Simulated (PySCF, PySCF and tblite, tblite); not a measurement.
# C₉H₁₄O: conformers and averaged spectra, part 2 of 4

PySCF and tblite. Atoms count from 0. Earlier steps stand in the parts before.

## Step 7: Shieldings, conformer 2: PBE0/pcSseg-1

The job: settings as JSON, then the geometry in Å.

```
{"job": {"xc": "PBE0", "basis": "pcSseg-1", "kind": "nmr", "pop": false}, "charge": 0, "multiplicity": 1}
C      2.227654     0.884896    -0.360531
C      1.064690    -0.106659    -0.349897
C      1.616017    -1.528545    -0.250535
C      0.108770     0.218049     0.820598
C     -1.022680    -0.794132     1.017832
C     -1.925034    -0.881484    -0.209719
C     -2.296995     0.473500    -0.706005
C     -1.662985     1.584720    -0.337043
C     -0.513598     1.583061     0.578401
O     -0.081422     2.600714     1.074851
H      2.838260     0.758685     0.531154
H      2.856017     0.721239    -1.233510
H      1.870082     1.910682    -0.383167
H      0.514467    -0.003656    -1.291594
H      2.376867    -1.680314    -1.013084
H      2.073563    -1.690197     0.723151
H      0.841403    -2.275976    -0.399148
H      0.707562     0.273179     1.735883
H     -0.617892    -1.776221     1.263404
H     -1.623296    -0.464471     1.870141
H     -1.421812    -1.421118    -1.018909
H     -2.831018    -1.445521     0.027263
H     -3.129223     0.522029    -1.396687
H     -1.981131     2.557301    -0.685294
```

Output:

```text
coarse grid: 19544 points
cycle   1  E = -425.8198769652  dE =  1.410e+00  |g| = 8.331e-01  |ddm| = 4.380e+00
cycle   2  E = -425.4532969088  dE =  3.666e-01  |g| = 1.594e+00  |ddm| = 2.698e+00
cycle   3  E = -425.9576208771  dE = -5.043e-01  |g| = 2.404e-01  |ddm| = 2.134e+00
cycle   4  E = -425.9707932011  dE = -1.317e-02  |g| = 6.285e-02  |ddm| = 2.844e-01
cycle   5  E = -425.9716686017  dE = -8.754e-04  |g| = 1.569e-02  |ddm| = 7.731e-02
cycle   6  E = -425.9717169691  dE = -4.837e-05  |g| = 6.502e-03  |ddm| = 1.902e-02
cycle   7  E = -425.9717266931  dE = -9.724e-06  |g| = 1.916e-03  |ddm| = 7.480e-03
final grid: 187288 points
cycle   8  E = -426.0464738791  dE = -7.816e-05  |g| = 1.582e-02  |ddm| = 6.031e-02
cycle   9  E = -426.0463521023  dE =  1.218e-04  |g| = 2.954e-02  |ddm| = 3.913e-02
cycle  10  E = -426.0465256676  dE = -1.736e-04  |g| = 3.784e-03  |ddm| = 2.805e-02
cycle  11  E = -426.0465286360  dE = -2.968e-06  |g| = 4.322e-04  |ddm| = 3.483e-03
cycle  12  E = -426.0465286688  dE = -3.277e-08  |g| = 2.287e-04  |ddm| = 6.882e-04
cycle  13  E = -426.0465286808  dE = -1.208e-08  |g| = 7.254e-05  |ddm| = 2.597e-04
cycle  14  E = -426.0465286821  dE = -1.266e-09  |g| = 2.226e-05  |ddm| = 9.116e-05
cycle  15  E = -426.0465286822  dE = -1.191e-10  |g| = 2.979e-06  |ddm| = 2.338e-05
converged SCF energy = -426.0465286822

GIAO shielding tensors (ppm)
atom      isotropic    diamagn.    paramagn.     s11        s22        s33       span
  0 C      163.475     247.245     -83.770    150.815    154.220    185.390     34.575
  1 C      156.762     246.787     -90.025    149.822    156.768    163.696     13.874
  2 C      163.415     247.854     -84.439    149.626    155.226    185.392     35.765
  3 C      129.419     252.645    -123.227    109.809    133.513    144.934     35.126
  4 C      157.846     247.351     -89.505    145.391    158.969    169.180     23.789
  5 C      160.544     250.004     -89.460    145.808    166.366    169.458     23.650
  6 C       30.639     256.476    -225.837    -95.750     30.974    156.692    252.442
  7 C       51.397     255.899    -204.503    -49.321     64.322    139.189    188.510
  8 C      -20.411     249.393    -269.805   -105.902    -61.657    106.325    212.226
  9 O     -348.845     399.899    -748.745   -983.407   -388.168    325.039   1308.447
 10 H       31.130      31.003       0.127     28.010     28.359     37.020      9.010
 11 H       30.817      30.061       0.756     26.280     28.167     38.004     11.725
 12 H       30.339      31.132      -0.794     24.631     30.213     36.173     11.542
 13 H       30.043      33.875      -3.832     26.171     29.692     34.265      8.094
 14 H       30.520      30.249       0.270     26.184     28.145     37.229     11.045
 15 H       31.059      31.312      -0.253     27.893     28.405     36.879      8.986
 16 H       30.362      31.714      -1.352     24.921     30.104     36.061     11.139
 17 H       30.054      35.162      -5.108     26.633     29.880     33.649      7.016
 18 H       29.570      32.209      -2.639     25.192     28.833     34.686      9.494
 19 H       29.626      31.333      -1.707     24.816     28.180     35.881     11.065
 20 H       29.195      31.766      -2.570     24.920     29.401     33.264      8.344
 21 H       29.543      29.102       0.441     24.841     27.257     36.531     11.690
 22 H       24.594      29.429      -4.836     22.867     23.271     27.643      4.777
 23 H       25.667      30.559      -4.892     23.669     25.167     28.166      4.496
```

Wall time 46 s (1 thread of AMD EPYC 7B13, shared host); peak memory 1.1 GiB.

Key values: HOMO -6.93 eV, LUMO -1.42 eV; dipole 3.77 D.

## Step 8: Shieldings, conformer 3: PBE0/pcSseg-1

The job: settings as JSON, then the geometry in Å.

```
{"job": {"xc": "PBE0", "basis": "pcSseg-1", "kind": "nmr", "pop": false}, "charge": 0, "multiplicity": 1}
C     -1.964712    -1.001276     0.714585
C     -1.465856    -0.194735    -0.482346
C     -2.329459     1.050308    -0.679133
C      0.023654     0.182594    -0.358944
C      0.948513    -1.026934    -0.526008
C      2.400433    -0.574710    -0.638759
C      2.751364     0.337248     0.486277
C      1.833264     0.987913     1.197085
C      0.388763     0.922381     0.919414
O     -0.411920     1.471495     1.644234
H     -3.007111    -1.274174     0.567068
H     -1.390294    -1.916037     0.840723
H     -1.891386    -0.411407     1.623433
H     -1.560401    -0.820183    -1.380316
H     -3.370237     0.766804    -0.818433
H     -2.259680     1.695242     0.191475
H     -2.006804     1.609292    -1.555814
H      0.251996     0.889324    -1.170651
H      0.848687    -1.684985     0.339491
H      0.659595    -1.591616    -1.414938
H      3.073558    -1.435117    -0.645586
H      2.553244    -0.039302    -1.583224
H      3.803343     0.454520     0.711018
H      2.109711     1.623117     2.026903
```

Output:

```text
coarse grid: 19544 points
cycle   1  E = -425.8182085539  dE =  1.410e+00  |g| = 8.384e-01  |ddm| = 4.387e+00
cycle   2  E = -425.4343069423  dE =  3.839e-01  |g| = 1.618e+00  |ddm| = 2.713e+00
cycle   3  E = -425.9585628502  dE = -5.243e-01  |g| = 2.397e-01  |ddm| = 2.169e+00
cycle   4  E = -425.9716745847  dE = -1.311e-02  |g| = 6.075e-02  |ddm| = 2.740e-01
cycle   5  E = -425.9724973679  dE = -8.228e-04  |g| = 1.366e-02  |ddm| = 6.938e-02
cycle   6  E = -425.9725300270  dE = -3.266e-05  |g| = 6.862e-03  |ddm| = 1.635e-02
cycle   7  E = -425.9725413151  dE = -1.129e-05  |g| = 1.633e-03  |ddm| = 7.393e-03
cycle   8  E = -425.9725418110  dE = -4.959e-07  |g| = 6.797e-04  |ddm| = 1.906e-03
final grid: 187288 points
cycle   9  E = -426.0470720332  dE = -7.150e-05  |g| = 1.330e-02  |ddm| = 5.932e-02
cycle  10  E = -426.0469944627  dE =  7.757e-05  |g| = 2.378e-02  |ddm| = 3.303e-02
cycle  11  E = -426.0471096711  dE = -1.152e-04  |g| = 3.713e-03  |ddm| = 2.322e-02
cycle  12  E = -426.0471124880  dE = -2.817e-06  |g| = 2.978e-04  |ddm| = 3.358e-03
cycle  13  E = -426.0471125063  dE = -1.822e-08  |g| = 1.141e-04  |ddm| = 5.131e-04
cycle  14  E = -426.0471125090  dE = -2.715e-09  |g| = 4.470e-05  |ddm| = 1.607e-04
cycle  15  E = -426.0471125094  dE = -4.582e-10  |g| = 8.710e-06  |ddm| = 4.591e-05
converged SCF energy = -426.0471125094

GIAO shielding tensors (ppm)
atom      isotropic    diamagn.    paramagn.     s11        s22        s33       span
  0 C      170.750     248.711     -77.961    157.827    166.018    188.404     30.577
  1 C      148.649     244.668     -96.019    133.298    151.986    160.663     27.365
  2 C      162.050     247.090     -85.040    139.840    159.707    186.602     46.763
  3 C      132.282     254.345    -122.063    112.884    138.558    145.405     32.522
  4 C      152.415     248.342     -95.927    129.669    162.043    165.533     35.864
  5 C      154.796     249.833     -95.036    143.853    156.761    163.776     19.923
  6 C       29.950     257.075    -227.125    -97.375     29.103    158.124    255.499
  7 C       47.885     254.239    -206.354    -51.183     59.742    135.096    186.279
  8 C      -18.376     248.543    -266.918   -101.475    -54.222    100.569    202.044
  9 O     -324.856     402.082    -726.939   -949.813   -379.090    354.334   1304.146
 10 H       30.967      30.175       0.792     26.623     28.366     37.913     11.291
 11 H       30.825      31.789      -0.964     25.225     30.701     36.549     11.324
 12 H       29.984      31.510      -1.526     25.198     29.820     34.936      9.738
 13 H       30.291      33.546      -3.255     26.565     29.291     35.018      8.452
 14 H       30.736      29.522       1.214     26.418     28.120     37.669     11.251
 15 H       29.238      30.922      -1.684     23.981     29.343     34.389     10.407
 16 H       30.747      30.676       0.072     26.347     28.824     37.071     10.724
 17 H       29.700      35.478      -5.779     24.844     32.057     32.198      7.355
 18 H       29.729      32.920      -3.191     24.615     31.109     33.464      8.849
 19 H       30.060      32.800      -2.740     24.630     30.487     35.064     10.434
 20 H       29.331      29.291       0.039     24.753     27.251     35.988     11.235
 21 H       29.159      30.361      -1.202     25.556     27.373     34.548      8.992
 22 H       24.517      28.647      -4.130     22.392     23.656     27.504      5.112
 23 H       25.550      30.268      -4.718     23.947     24.574     28.128      4.181
```

Run time: 45 s. Hardware: 1 thread of AMD EPYC 7B13, shared host; peak memory 1.1 GiB.

In short: HOMO -6.99 eV, LUMO -1.46 eV; dipole 3.63 D.

## Step 9: Shieldings, conformer 4: PBE0/pcSseg-1

The job: settings as JSON, then the geometry in Å.

```
{"job": {"xc": "PBE0", "basis": "pcSseg-1", "kind": "nmr", "pop": false}, "charge": 0, "multiplicity": 1}
C      2.132764     0.729650     1.267913
C      1.471153     0.368168    -0.062669
C      2.245412    -0.776374    -0.714116
C     -0.014131     0.034714     0.173303
C     -0.711127    -0.684611    -0.987362
C     -2.116194    -1.117183    -0.574746
C     -2.869414    -0.002329     0.065073
C     -2.273882     1.091135     0.533466
C     -0.817897     1.294481     0.473797
O     -0.321049     2.384093     0.654022
H      1.609385     1.553573     1.743108
H      2.126532    -0.126981     1.940372
H      3.165346     1.030098     1.106283
H      1.518681     1.243216    -0.719343
H      3.304937    -0.531474    -0.733179
H      2.121698    -1.696498    -0.145820
H      1.927385    -0.947736    -1.739102
H     -0.090547    -0.607780     1.060890
H     -0.771369    -0.010041    -1.845019
H     -0.142490    -1.564545    -1.285572
H     -2.670804    -1.489625    -1.439483
H     -2.051847    -1.943841     0.142951
H     -3.943206    -0.117597     0.134780
H     -2.841071     1.907251     0.958009
```

Output:

```text
coarse grid: 19544 points
cycle   1  E = -425.8201083106  dE =  1.410e+00  |g| = 8.347e-01  |ddm| = 4.399e+00
cycle   2  E = -425.4393105029  dE =  3.808e-01  |g| = 1.615e+00  |ddm| = 2.669e+00
cycle   3  E = -425.9590838123  dE = -5.198e-01  |g| = 2.398e-01  |ddm| = 2.117e+00
cycle   4  E = -425.9722162519  dE = -1.313e-02  |g| = 6.003e-02  |ddm| = 2.743e-01
cycle   5  E = -425.9730176389  dE = -8.014e-04  |g| = 1.444e-02  |ddm| = 7.094e-02
cycle   6  E = -425.9730564020  dE = -3.876e-05  |g| = 6.872e-03  |ddm| = 1.813e-02
cycle   7  E = -425.9730677567  dE = -1.135e-05  |g| = 1.778e-03  |ddm| = 7.747e-03
cycle   8  E = -425.9730683972  dE = -6.405e-07  |g| = 6.622e-04  |ddm| = 2.140e-03
final grid: 187288 points
cycle   9  E = -426.0465481284  dE = -5.792e-05  |g| = 1.314e-02  |ddm| = 5.148e-02
cycle  10  E = -426.0464694552  dE =  7.867e-05  |g| = 2.387e-02  |ddm| = 3.247e-02
cycle  11  E = -426.0465844705  dE = -1.150e-04  |g| = 3.502e-03  |ddm| = 2.300e-02
cycle  12  E = -426.0465870116  dE = -2.541e-06  |g| = 2.384e-04  |ddm| = 3.095e-03
cycle  13  E = -426.0465870230  dE = -1.135e-08  |g| = 1.143e-04  |ddm| = 4.754e-04
cycle  14  E = -426.0465870259  dE = -2.907e-09  |g| = 3.941e-05  |ddm| = 1.599e-04
cycle  15  E = -426.0465870262  dE = -3.339e-10  |g| = 1.316e-05  |ddm| = 4.387e-05
converged SCF energy = -426.0465870262

GIAO shielding tensors (ppm)
atom      isotropic    diamagn.    paramagn.     s11        s22        s33       span
  0 C      160.989     248.121     -87.131    144.399    151.044    187.526     43.127
  1 C      156.634     244.535     -87.901    149.379    156.402    164.121     14.743
  2 C      165.111     248.112     -83.001    153.514    158.994    182.826     29.311
  3 C      130.107     253.972    -123.865    106.007    137.982    146.333     40.326
  4 C      155.384     248.411     -93.028    140.705    158.256    167.190     26.485
  5 C      154.799     249.374     -94.574    143.326    158.142    162.930     19.603
  6 C       30.521     257.193    -226.672    -95.241     30.244    156.560    251.801
  7 C       49.026     254.318    -205.292    -50.700     61.056    136.721    187.421
  8 C      -19.682     249.322    -269.004   -105.194    -57.220    103.368    208.562
  9 O     -320.719     401.890    -722.609   -941.742   -378.974    358.557   1300.299
 10 H       29.563      31.366      -1.803     23.687     29.618     35.385     11.698
 11 H       31.378      31.238       0.140     27.944     29.451     36.740      8.796
 12 H       30.676      30.005       0.671     26.509     27.708     37.813     11.304
 13 H       29.840      33.537      -3.697     27.073     28.041     34.406      7.333
 14 H       30.763      29.946       0.817     26.164     28.672     37.453     11.288
 15 H       31.196      31.617      -0.421     27.555     29.474     36.558      9.003
 16 H       30.556      31.421      -0.865     25.290     29.646     36.732     11.442
 17 H       30.126      35.588      -5.462     25.501     32.023     32.854      7.353
 18 H       30.251      32.917      -2.666     25.753     29.963     35.038      9.285
 19 H       29.613      33.426      -3.813     23.014     31.246     34.578     11.564
 20 H       29.322      29.259       0.064     24.610     27.357     35.999     11.389
 21 H       29.204      30.646      -1.442     25.371     27.840     34.401      9.029
 22 H       24.569      28.513      -3.944     22.728     23.505     27.475      4.747
 23 H       25.489      29.855      -4.366     23.767     24.676     28.024      4.257
```

Wall time 45 s (1 thread of AMD EPYC 7B13, shared host); peak memory 1.1 GiB.

In short: HOMO -7.05 eV, LUMO -1.40 eV; dipole 3.58 D.

## Step 10: Averages: properties at PBE0/pcSseg-1

The job: settings as JSON, then the geometry in Å.

```
{"job": {"study": "conf", "smiles": "CC(C)[C@@H]1CCC=CC1=O", "search": {"seed": 5347, "n_embed": 90, "ff_keep": 18, "window": 2.0, "nmax": 6, "temps": [250, 298.15, 400, 500, 600], "t_ref": 298.15, "order": 0.0005, "w0": 100.0}, "level": {"nmr": {"xc": "PBE0", "basis": "pcSseg-1"}}, "kind": "conf"}, "charge": 0, "multiplicity": 1}
C      2.066713     1.542161     0.314641
C      1.367082     0.510373    -0.566517
C      2.074983    -0.839481    -0.476183
C     -0.131901     0.402541    -0.234610
C     -0.450085    -0.289323     1.091229
C     -1.943221    -0.188174     1.386723
C     -2.738812    -0.681691     0.226840
C     -2.246989    -0.741769    -1.009092
C     -0.898504    -0.273736    -1.363483
O     -0.464413    -0.374579    -2.490346
H      1.577716     2.511494     0.243051
H      2.067529     1.231299     1.357218
H      3.100912     1.659027    -0.000322
H      1.426138     0.849277    -1.606667
H      3.093267    -0.747616    -0.846924
H      2.120524    -1.191717     0.551938
H      1.559019    -1.579506    -1.082779
H     -0.536584     1.424496    -0.188832
H     -0.174885    -1.343618     1.028253
H      0.121848     0.167327     1.899933
H     -2.198720    -0.758322     2.282986
H     -2.216313     0.856017     1.580151
H     -3.753899    -0.998040     0.428541
H     -2.833139    -1.126677    -1.831764
```

Output:

```text
conformer  sym    E(xTB)   E(DFT)   G(298.15 K)  weight  dipole/D
    1     C1      0.000    0.000    0.000   0.7442    3.561
    2     C1      0.158    1.004    1.181   0.1015    3.773
    3     C1      0.628    1.074    1.125   0.1115    3.626
    4     C1      1.012    1.584    1.691   0.0429    3.576

mean shielding (ppm) by class
class atoms           250 K   298.15 K      400 K      500 K      600 K
  0 C  0            165.115     165.18    165.258     165.29    165.302
  1 C  1             157.85    157.482    156.887    156.499    156.233
  2 C  2             167.27     166.93    166.375    166.009    165.756
  3 C  3            130.281    130.318    130.376    130.412    130.437
  4 C  4            159.769     159.38    158.733    158.297    157.991
  5 C  5            155.707    155.816    155.986     156.09    156.156
  6 C  6             29.128     29.229       29.4     29.515     29.597
  7 C  7             49.147     49.175     49.219     49.246     49.263
  8 C  8            -17.723    -17.866    -18.108    -18.272    -18.386
  9 O  9           -320.187    -321.28   -323.032   -324.155   -324.907
 10 H  10,11,12      30.725     30.719     30.707     30.699     30.692
 11 H  13            29.078     29.164     29.305     29.399     29.465
 12 H  14,15,16      30.872     30.843     30.796     30.766     30.745
 13 H  17            29.829     29.837     29.852     29.863     29.871
 14 H  18            30.073     30.048      30.01     29.986     29.971
 15 H  19            29.877      29.87     29.858     29.849     29.843
 16 H  20            29.292     29.291     29.289     29.288     29.287
 17 H  21            29.263     29.268     29.275     29.279     29.281
 18 H  22            24.451      24.46     24.475     24.485     24.492
 19 H  23            25.479     25.488     25.502     25.511     25.517
```

Wall time 3.3 min (1 thread of AMD EPYC 7B13, shared host). This counts the runs that the step sums up.

The search (ETKDG and KDG, MMFF94s, GFN2-xTB) embedded 90 structures, kept 6 distinct ones after the force field and 6 after xTB; 4 were carried on (window 2.0 kcal/mol at the search's own energies). Energies: PBE0/pcSseg-1 with D3(BJ).

Conformer by conformer (298 K):

| no. | group | mirror pair | ΔE xTB | ΔE DFT | ΔG | weight (%) | μ (D) | C0–C1–C3–C4 (°) | A, B, C (GHz) |
| --- | --- | --- | --- | --- | --- | --- | --- | --- | --- |
| 1 | C1 | no | 0.00 | 0.00 | 0.00 | 74.4 | 3.56 | -72 | 2.05, 1.08, 0.83 |
| 2 | C1 | no | 0.16 | 1.00 | 1.18 | 10.1 | 3.77 | -174 | 1.70, 1.31, 0.91 |
| 3 | C1 | no | 0.63 | 1.07 | 1.12 | 11.1 | 3.63 | 71 | 2.23, 1.04, 0.85 |
| 4 | C1 | no | 1.01 | 1.58 | 1.69 | 4.3 | 3.58 | -165 | 2.09, 1.08, 0.78 |

Energies in kcal/mol. ΔG holds xTB vibrations and rotation, symmetry numbers and mirror pairs.

Weights (%) by temperature:

| no. | 250 K | 298 K | 400 K | 500 K | 600 K |
| --- | --- | --- | --- | --- | --- |
| 1 | 81.2 | 74.4 | 63.0 | 55.4 | 50.0 |
| 3 | 8.5 | 11.1 | 15.4 | 18.0 | 19.8 |
| 2 | 7.6 | 10.1 | 14.3 | 16.9 | 18.6 |
| 4 | 2.8 | 4.3 | 7.3 | 9.7 | 11.6 |

Other ways of weighting, at the same temperature:

| scheme | 1 | 3 | 2 | 4 | mean μ (D) |
| --- | --- | --- | --- | --- | --- |
| DFT free energy | 74 | 11 | 10 | 4 | 3.59 |
| DFT energy, symmetry counted | 71 | 12 | 13 | 5 | 3.60 |
| DFT energy alone | 71 | 12 | 13 | 5 | 3.60 |
| xTB energy, symmetry counted | 44 | 15 | 33 | 8 | 3.64 |
| xTB free energy | 49 | 16 | 28 | 7 | 3.63 |
| lowest conformer only | 100 | 0 | 0 | 0 | 3.56 |
| equal weights | 25 | 25 | 25 | 25 | 3.63 |
| conformers found from three starts alone | 88 | 0 | 12 | 0 | 3.59 |

Shifts against references run at the same level (13C TMS 186.9, 1H TMS 31.72, 17O H2O 336.1 ppm of shielding), by class of atoms, at 298 K:

| atoms | environment | no. 1 | no. 3 | no. 2 | average |
| --- | --- | --- | --- | --- | --- |
| C8 | ketone carbonyl carbon | 204.3 | 205.3 | 207.3 | 204.8 |
| C6 | β carbon of a C=C–C=O unit | 158.1 | 157.0 | 156.3 | 157.7 |
| C7 | α carbon of a C=C–C=O unit | 137.9 | 139.0 | 135.5 | 137.8 |
| C3 | sp3 CH α to a carbonyl | 56.8 | 54.6 | 57.5 | 56.6 |
| C5 | allylic sp3 CH2 | 31.5 | 32.1 | 26.4 | 31.1 |
| C1 | sp3 CH | 28.0 | 38.3 | 30.2 | 29.4 |
| C4 | sp3 CH2 in a ring | 26.1 | 34.5 | 29.1 | 27.5 |
| C0 | methyl carbon | 22.1 | 16.2 | 23.5 | 21.7 |
| C2 | methyl carbon | 18.7 | 24.9 | 23.5 | 20.0 |
| H22 | hydrogen on a β carbon of a C=C–C=O unit | 7.29 | 7.20 | 7.12 | 7.26 |
| H23 | hydrogen on an α carbon of a C=C–C=O unit | 6.26 | 6.17 | 6.05 | 6.23 |
| H13 | hydrogen on an sp3 CH | 2.88 | 1.43 | 1.67 | 2.55 |
| H21 | hydrogen on an allylic sp3 CH2 | 2.47 | 2.56 | 2.17 | 2.45 |
| H20 | hydrogen on an allylic sp3 CH2 | 2.42 | 2.39 | 2.52 | 2.43 |
| H17 | hydrogen on an sp3 CH α to a carbonyl | 1.90 | 2.02 | 1.66 | 1.88 |
| H19 | hydrogen on an sp3 CH2 in a ring | 1.83 | 1.66 | 2.09 | 1.85 |
| H18 | hydrogen on an sp3 CH2 in a ring | 1.57 | 1.99 | 2.15 | 1.67 |
| H10, H11, H12 | hydrogen on a methyl carbon | 0.97 | 1.12 | 0.95 | 1.00 |
| H14, H15, H16 | hydrogen on a methyl carbon | 0.76 | 1.48 | 1.07 | 0.87 |
| O9 | ketone oxygen | 653.1 | 660.9 | 684.9 | 657.4 |

Effective distances for nuclear Overhauser effects, ⟨r⁻⁶⟩^(−1/6) as a mean over all pairs of two classes, so longer than the nearest pair where a class holds remote atoms (Å): H20···H21 1.76; H18···H19 1.77; H22···H23 2.44; H18···H20 2.45; H19···H21 2.45; H20···H22 2.45; H17···H19 2.52; H13···H17 2.53.

[end of part 2 of 4]
